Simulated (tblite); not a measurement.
# C4H15AsOSi2: the cost of one run

Computed with tblite 0.8.0 and PySCF 2.14.0, with density-fitted response routines of our own, on a single molecule in the gas phase. Atoms count from 0, in the outputs and in this text.

**1. The starting structure**

23 atoms, charge 0, multiplicity 1; geometry from: force field or distance geometry start.

Bonds of the start (Å): C0–C1 1.55, C1–C2 1.50, C1–O3 1.40, O3–Si4 1.73, Si4–As5 2.30, As5–C6 1.95, As5–Si7 2.30, C0–H8 1.10, C0–H9 1.09, C0–H10 1.12, C1–H11 1.12, C2–H12 1.11, C2–H13 1.11, C2–H14 1.12, Si4–H15 1.49, Si4–H16 1.47, C6–H17 1.12, C6–H18 1.10, C6–H19 1.12, Si7–H20 1.46, Si7–H21 1.47, Si7–H22 1.48.

**2. Relaxing the molecule with GFN2-xTB**

The job: settings as JSON, then the geometry in Å.

```
{"job": {"kind": "relax", "xc": "GFN2-xTB", "basis": "xTB"}, "charge": 0, "multiplicity": 1}
C      3.093800    -0.533600     0.918200
C      2.094000    -0.061800    -0.164300
C      2.754000     1.111500    -0.828100
O      0.850300     0.232900     0.400900
Si    -0.244700    -0.926300    -0.269400
As    -2.436900    -0.574700     0.335700
C     -3.708300    -0.929800    -1.097900
Si    -2.777300     1.418400     1.437200
H      3.965300    -0.919900     0.361400
H      3.394500     0.263300     1.601700
H      2.676800    -1.420200     1.460900
H      2.019800    -0.931900    -0.858000
H      3.784500     0.856400    -1.146800
H      2.789100     2.019500    -0.188900
H      2.140100     1.391600    -1.716000
H      0.164600    -2.224900     0.335300
H     -0.040800    -1.050200    -1.723900
H     -3.360600    -1.783000    -1.740900
H     -3.930600    -0.043100    -1.713800
H     -4.647300    -1.306200    -0.619300
H     -3.410200     2.453800     0.622000
H     -1.495600     1.833400     2.020100
H     -3.679500     1.151900     2.583800
```

Launch:

```sh
> OMP_NUM_THREADS=1 python probes_run.py task.json out
```

The driver reads the jobs from task.json and runs them one after another.

Q: Estimate the wall time and peak memory of this first job on 1 thread of Arm Neoverse V2, shared host.

About 1.6 s, with a peak of 0.18 GiB.
